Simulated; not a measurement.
# A Hf vacancy in perovskite SrHfO3, 39 atoms, charge −4, part 2 of 2

PAW.

**4. Elastic band between the two sites**

Input file in.yaml:

```yaml
crystal:
  lattice:
    - [8.211132, 0.000000, 0.000000]
    - [0.000000, 8.211132, 0.000000]
    - [0.000000, 0.000000, 8.211132]
  atoms:
    - { symbol: Sr, position: [0.032248, 0.051454, 0.031672] }
    - { symbol: Sr, position: [0.038479, 0.021516, 0.473061] }
    - { symbol: Sr, position: [0.977044, 0.498041, 0.018127] }
    - { symbol: Sr, position: [0.053916, 0.464560, 0.476526] }
    - { symbol: Sr, position: [0.526751, 0.993472, 0.981466] }
    - { symbol: Sr, position: [0.479307, 0.024701, 0.436666] }
    - { symbol: Sr, position: [0.437775, 0.449657, 0.054951] }
    - { symbol: Sr, position: [0.493691, 0.505028, 0.528476] }
    - { symbol: Hf, position: [0.254309, 0.247607, 0.755929] }
    - { symbol: Hf, position: [0.250900, 0.745915, 0.247771] }
    - { symbol: Hf, position: [0.251694, 0.752503, 0.754141] }
    - { symbol: Hf, position: [0.743967, 0.253353, 0.250206] }
    - { symbol: Hf, position: [0.752570, 0.251009, 0.744788] }
    - { symbol: Hf, position: [0.750269, 0.749834, 0.249687] }
    - { symbol: Hf, position: [0.756989, 0.754029, 0.743617] }
    - { symbol: O, position: [0.185435, 0.303505, 0.982841] }
    - { symbol: O, position: [0.276879, 0.210390, 0.518925] }
    - { symbol: O, position: [0.219099, 0.694890, 0.003717] }
    - { symbol: O, position: [0.282847, 0.797071, 0.508624] }
    - { symbol: O, position: [0.791179, 0.227699, 0.992042] }
    - { symbol: O, position: [0.690834, 0.274835, 0.496818] }
    - { symbol: O, position: [0.788542, 0.783345, 0.997315] }
    - { symbol: O, position: [0.708143, 0.723176, 0.495755] }
    - { symbol: O, position: [0.982979, 0.273631, 0.276835] }
    - { symbol: O, position: [0.995966, 0.224067, 0.698643] }
    - { symbol: O, position: [0.998189, 0.694062, 0.278045] }
    - { symbol: O, position: [0.003533, 0.782322, 0.710976] }
    - { symbol: O, position: [0.514802, 0.193858, 0.190783] }
    - { symbol: O, position: [0.499777, 0.278645, 0.800032] }
    - { symbol: O, position: [0.502293, 0.792165, 0.212463] }
    - { symbol: O, position: [0.502213, 0.725840, 0.783764] }
    - { symbol: O, position: [0.209667, 0.981826, 0.239702] }
    - { symbol: O, position: [0.266981, 0.000167, 0.819656] }
    - { symbol: O, position: [0.302956, 0.516026, 0.312917] }
    - { symbol: O, position: [0.241619, 0.503824, 0.706431] }
    - { symbol: O, position: [0.787628, 0.996007, 0.281160] }
    - { symbol: O, position: [0.710274, 0.002601, 0.724654] }
    - { symbol: O, position: [0.708596, 0.499725, 0.209017] }
    - { symbol: O, position: [0.786310, 0.501766, 0.762898] }
  symmetry: { detect: false }
kpoints:
  mp_grid: { grid: [1, 1, 1], shift: [0.25, 0.25, 0.25] }
hamiltonian:
  xc: pbesol
total_charge: -4
scf:
  occupations: { method: fermi_dirac, width: 0.01 }
neb:
  images: 5
  f_tol: 0.06
  max_iterations: 90
  relax_end_points: true
  final_atoms:
    - { symbol: Sr, position: [0.032248, 0.051454, 0.031672] }
    - { symbol: Sr, position: [0.038479, 0.021516, 0.473061] }
    - { symbol: Sr, position: [0.977044, 0.498041, 0.018127] }
    - { symbol: Sr, position: [0.053916, 0.464560, 0.476526] }
    - { symbol: Sr, position: [0.526751, 0.993472, 0.981466] }
    - { symbol: Sr, position: [0.479307, 0.024701, 0.436666] }
    - { symbol: Sr, position: [0.437775, 0.449657, 0.054951] }
    - { symbol: Sr, position: [0.493691, 0.505028, 0.528476] }
    - { symbol: Hf, position: [0.254309, 0.247607, 0.755929] }
    - { symbol: Hf, position: [0.250900, 0.745915, 0.247771] }
    - { symbol: Hf, position: [0.251694, 0.752503, 0.754141] }
    - { symbol: Hf, position: [0.250000, 0.250000, 0.250000] }
    - { symbol: Hf, position: [0.752570, 0.251009, 0.744788] }
    - { symbol: Hf, position: [0.750269, 0.749834, 0.249687] }
    - { symbol: Hf, position: [0.756989, 0.754029, 0.743617] }
    - { symbol: O, position: [0.185435, 0.303505, 0.982841] }
    - { symbol: O, position: [0.276879, 0.210390, 0.518925] }
    - { symbol: O, position: [0.219099, 0.694890, 0.003717] }
    - { symbol: O, position: [0.282847, 0.797071, 0.508624] }
    - { symbol: O, position: [0.791179, 0.227699, 0.992042] }
    - { symbol: O, position: [0.690834, 0.274835, 0.496818] }
    - { symbol: O, position: [0.788542, 0.783345, 0.997315] }
    - { symbol: O, position: [0.708143, 0.723176, 0.495755] }
    - { symbol: O, position: [0.982979, 0.273631, 0.276835] }
    - { symbol: O, position: [0.995966, 0.224067, 0.698643] }
    - { symbol: O, position: [0.998189, 0.694062, 0.278045] }
    - { symbol: O, position: [0.003533, 0.782322, 0.710976] }
    - { symbol: O, position: [0.514802, 0.193858, 0.190783] }
    - { symbol: O, position: [0.499777, 0.278645, 0.800032] }
    - { symbol: O, position: [0.502293, 0.792165, 0.212463] }
    - { symbol: O, position: [0.502213, 0.725840, 0.783764] }
    - { symbol: O, position: [0.209667, 0.981826, 0.239702] }
    - { symbol: O, position: [0.266981, 0.000167, 0.819656] }
    - { symbol: O, position: [0.302956, 0.516026, 0.312917] }
    - { symbol: O, position: [0.241619, 0.503824, 0.706431] }
    - { symbol: O, position: [0.787628, 0.996007, 0.281160] }
    - { symbol: O, position: [0.710274, 0.002601, 0.724654] }
    - { symbol: O, position: [0.708596, 0.499725, 0.209017] }
    - { symbol: O, position: [0.786310, 0.501766, 0.762898] }
```

On the command line:

```sh
dft run in.yaml --threads 8 --pin off --max-ram 118750MiB --runs-dir r --events-out ev --progress --plain --backend cuda --devices 0,
```

What it wrote, cut to the lines that bear on the results:

```text
Pseudopotentials: kind: paw
Functional definition: PBEsol
[...]
parallel-image band execution: 3 concurrent image workers
NEB image 0
Crystal: 39 atoms, lattice volume = 553.617 Å³
Basis set: ecut = 420 eV, 10827 PW (Γ), exchange–correlation on 120×120×120 points (8 copies of the dense FFT grid, shifted against one another)
Bands: 246, of which v1, the nominal top of the filled ones, is band 205 counted from 1 (204 counted from 0)
Symmetry: 1 space group operations
k-points: 1
[...]
SCF iter   1: F=—  HF=-150607.585128 eV  |F-HF|=—  |Δ(HF+E_count)|=         —  Δρ=3.93e-2  dr2=1.06e1  ethr=1.77e-3  ⟨swp⟩=7.0  Hψ=1034  notcnv=0  defer=25
[...]
[... 8 lines of SCF cycles left out ...]
[...]
SCF iter  12: F=-150603.244304 eV  HF=-150603.244304 eV  |F-HF|=5.53e-9  |Δ(HF+E_count)|=   1.13e-7  Δρ=1.72e-6  dr2=2.07e-8  ethr=2.44e-11  ⟨swp⟩=3.0  Hψ=933  notcnv=0
[...]
NSCF: frozen V_eff on 1 k-points
NEB image 6
[...]
NSCF: frozen V_eff on 1 k-points
NEB end point (image 0): max|allowed force component| = 1.045e-2 eV/Å (the criterion of neb.relax_end_points is 1.200e-2)
NEB end point (image 6): max|allowed force component| = 5.447e0 eV/Å (the criterion of neb.relax_end_points is 1.200e-2)
NEB image 0, for its relaxation
[...]
[... from here the SCF cycle lines were not kept, up to the last twenty ...]
[...]
NEB image 0
NSCF: frozen V_eff on 1 k-points
[...]
      1    1.3184      1.157986                          1.665e-2
      2    2.6369      4.607582                          2.185e-2
      3    3.9578      4.649540                          4.250e-2
  *   4    5.2859      5.020116                          1.745e-2
      5    6.8564      1.327932                          2.482e-2
      6    8.4243      0.002087                                 —
  climbing-image geometry (image 4):
  cell:  # Å, volume = 553.6166 Å³
    - [8.211132, 0.0, 0.0]
    - [0.0, 8.211132, 0.0]
    - [0.0, 0.0, 8.211132]
  atoms:
    - { symbol: Sr, position: [0.0010348891298251441, 0.06532565777171959, 0.05686255281364686] }
    - { symbol: Sr, position: [0.017183535545097828, 0.042463958115705365, 0.45208664352350303] }
    - { symbol: Sr, position: [0.9544027337162102, 0.4545032115826269, 0.0684407151297186] }
[... 4 atoms left out ...]
    - { symbol: Sr, position: [0.5127051980536482, 0.5494122485066903, 0.5635993293692556] }
[... 7 atoms left out ...]
    - { symbol: O, position: [0.17339790125404958, 0.2987794914901297, 0.9690348472506023] }
    - { symbol: O, position: [0.29912749595516797, 0.17762753499745118, 0.5041268303611817] }
[... 6 atoms left out ...]
    - { symbol: O, position: [1.0031405367404735, 0.28331258702017625, 0.29034101466486123] }
[... 3 atoms left out ...]
    - { symbol: O, position: [0.4606564613470624, 0.19954364854823356, 0.14475406002785196] }
[... 3 atoms left out ...]
    - { symbol: O, position: [0.1936537022030095, 0.970040668293797, 0.23594334226898087] }
[... 1 atom left out ...]
    - { symbol: O, position: [0.3226787945398728, 0.5041820827203852, 0.31180793833648385] }
[... 5 atoms left out; the next input holds them all, rounded ...]
```

Run time: 85 s. Hardware: 1 × NVIDIA GB300 Max-Q with 8 threads of Arm Neoverse-V2, shared host; peak host memory 2.2 GiB.

The converged band, image by image:

```csv
image,path (Å),energy (eV),Hf12: x,y,z (Å)
0,0.00,0.000,6.109,2.080,2.054
1,1.32,1.158,5.801,2.313,2.102
2,2.64,4.608,4.829,2.816,2.361
3,3.96,4.650,4.140,2.681,2.675
4,5.29,5.020,3.553,2.439,2.827
5,6.86,1.328,2.333,2.141,2.334
6,8.42,0.002,2.105,2.070,2.088
```

At the highest image the nearest atoms to Hf12 are O28 at 1.84 Å, O34 at 1.94 Å, O17 at 1.97 Å, O21 at 2.03 Å, O38 at 2.79 Å.

The barrier read from these images is 5.02 eV, at the single k point (¼, ¼, ¼) in a cell of 39 atoms; the order of the top was left open.

**5. HSE06 single point**

Input file in.yaml:

```yaml
crystal:
  lattice:
    - [8.211132, 0.000000, 0.000000]
    - [0.000000, 8.211132, 0.000000]
    - [0.000000, 0.000000, 8.211132]
  atoms:
    - { symbol: Sr, position: [0.001035, 0.065326, 0.056863] }
    - { symbol: Sr, position: [0.017184, 0.042464, 0.452087] }
    - { symbol: Sr, position: [0.954403, 0.454503, 0.068441] }
    - { symbol: Sr, position: [0.016514, 0.481737, 0.493010] }
    - { symbol: Sr, position: [0.545393, 0.996882, 0.981823] }
    - { symbol: Sr, position: [0.539480, 0.970102, 0.475855] }
    - { symbol: Sr, position: [0.470472, 0.483445, 0.006229] }
    - { symbol: Sr, position: [0.512705, 0.549412, 0.563599] }
    - { symbol: Hf, position: [0.247057, 0.247530, 0.753101] }
    - { symbol: Hf, position: [0.257189, 0.747796, 0.248800] }
    - { symbol: Hf, position: [0.251002, 0.756334, 0.760382] }
    - { symbol: Hf, position: [0.432664, 0.297100, 0.344259] }
    - { symbol: Hf, position: [0.746108, 0.252810, 0.731012] }
    - { symbol: Hf, position: [0.755239, 0.739035, 0.246002] }
    - { symbol: Hf, position: [0.777763, 0.756296, 0.750241] }
    - { symbol: O, position: [0.173398, 0.298779, 0.969035] }
    - { symbol: O, position: [0.299127, 0.177628, 0.504127] }
    - { symbol: O, position: [0.234829, 0.686952, 0.002751] }
    - { symbol: O, position: [0.304978, 0.779578, 0.508888] }
    - { symbol: O, position: [0.778166, 0.228376, 0.962948] }
    - { symbol: O, position: [0.628244, 0.271186, 0.493579] }
    - { symbol: O, position: [0.798417, 0.773667, 0.994612] }
    - { symbol: O, position: [0.723148, 0.733219, 0.499888] }
    - { symbol: O, position: [0.003141, 0.283313, 0.290341] }
    - { symbol: O, position: [0.993867, 0.236382, 0.673735] }
    - { symbol: O, position: [0.003008, 0.679570, 0.275282] }
    - { symbol: O, position: [0.013015, 0.776042, 0.700488] }
    - { symbol: O, position: [0.460656, 0.199544, 0.144754] }
    - { symbol: O, position: [0.492983, 0.280441, 0.790390] }
    - { symbol: O, position: [0.501550, 0.799920, 0.213786] }
    - { symbol: O, position: [0.511366, 0.732674, 0.789479] }
    - { symbol: O, position: [0.193654, 0.970041, 0.235943] }
    - { symbol: O, position: [0.268916, 0.998406, 0.811266] }
    - { symbol: O, position: [0.322679, 0.504182, 0.311808] }
    - { symbol: O, position: [0.247973, 0.500700, 0.697113] }
    - { symbol: O, position: [0.784093, 0.978379, 0.275175] }
    - { symbol: O, position: [0.722232, 0.999288, 0.712328] }
    - { symbol: O, position: [0.668797, 0.508803, 0.223418] }
    - { symbol: O, position: [0.774895, 0.504046, 0.738124] }
  symmetry: { detect: false }
kpoints:
  mp_grid: { grid: [1, 1, 1], shift: [0.25, 0.25, 0.25] }
hamiltonian:
  xc: hse06
total_charge: -4
scf:
  occupations: { method: fermi_dirac, width: 0.01 }
output:
  forces: true
  eigenvalues: true
  populations: true
  charged_corrections: { epsilon: 26 }
  eigenstates: { kpoints: [[0.25, 0.25, 0.25]], e_range: [-6.0, 6.0], localisation: true }
```

On the command line:

```sh
dft run in.yaml --threads 8 --pin off --max-ram 118750MiB --runs-dir r --events-out ev --progress --plain --backend cuda --devices 0,
```

From the report of the run (the log itself wasn't saved):

```csv
item,value
plane waves,10827
k points,1
bands,246
electrons,410
SCF iterations,25
outer exchange loops,3
free energy (eV),-152053.3780
E at zero smearing (eV),-152053.3780
Fermi energy (eV),12.349
largest force (eV/Å),0.366 on atom 12
monopole term (eV),1.531
```

Wall time 13 s (1 × NVIDIA GB300 Max-Q with 8 threads of Arm Neoverse-V2, shared host); peak host memory 2.5 GiB.

Top filled level 10.016 eV, lowest empty level 14.682 eV: 4.67 eV apart at the single k point (¼, ¼, ¼). This point lies off Γ, so the spacing can exceed the gap by much.

The states next to the gap (eigenstates.tsv), from the top filled level:

```
level (eV)  spin  filling  atoms sharing it  main element  its share  largest atom
     -0.60  both     2.00               1.7             O       0.89    O24 (0.76)
     -0.57  both     2.00               1.8             O       0.88    O24 (0.75)
      0.00  both     2.00               1.6             O       0.95    O24 (0.80)
      4.67  both     0.00              13.2            Hf       0.53   Hf15 (0.16)
      4.83  both     0.00              16.5            Hf       0.51   Hf15 (0.13)
      4.99  both     0.00              17.6            Hf       0.53   Hf15 (0.12)
```

**6. Results**

What follows sums up all 2 parts.

```
                   level        time  top filled to lowest empty (eV)
      PBEsol, relaxation  13 s (GPU)                             4.03
                   HSE06  13 s (GPU)                             5.77
HSE06, at the band's top  13 s (GPU)                             4.67
```

| quantity | value |
| --- | --- |
| relaxation | 17 recorded steps, 7.46 eV gained |
| largest shift | 0.84 Å (Sr7) |
| barrier forwards, backwards | 5.02, 5.02 eV |
| jump | Hf by 4.00 Å |
| band iterations | 36 |
| top less start by HSE06 | 5.50 eV |

**Reading.** The relaxation lowers the energy by 7.46 eV; the largest shift is 0.84 Å (Sr7). The PBEsol barrier is 5.02 eV forwards and 5.02 eV back, about 194 times kT at 300 K, without charge corrections. The cell's size and k points aren't converged for it. The program's check left the order of the top open. On the same two geometries HSE06 gives 5.50 eV. At the same k points, PBEsol gives a spacing 1.74 eV smaller than the 5.77 eV of HSE06. In a defect cell this spacing can involve defect levels, so it need not be the gap.
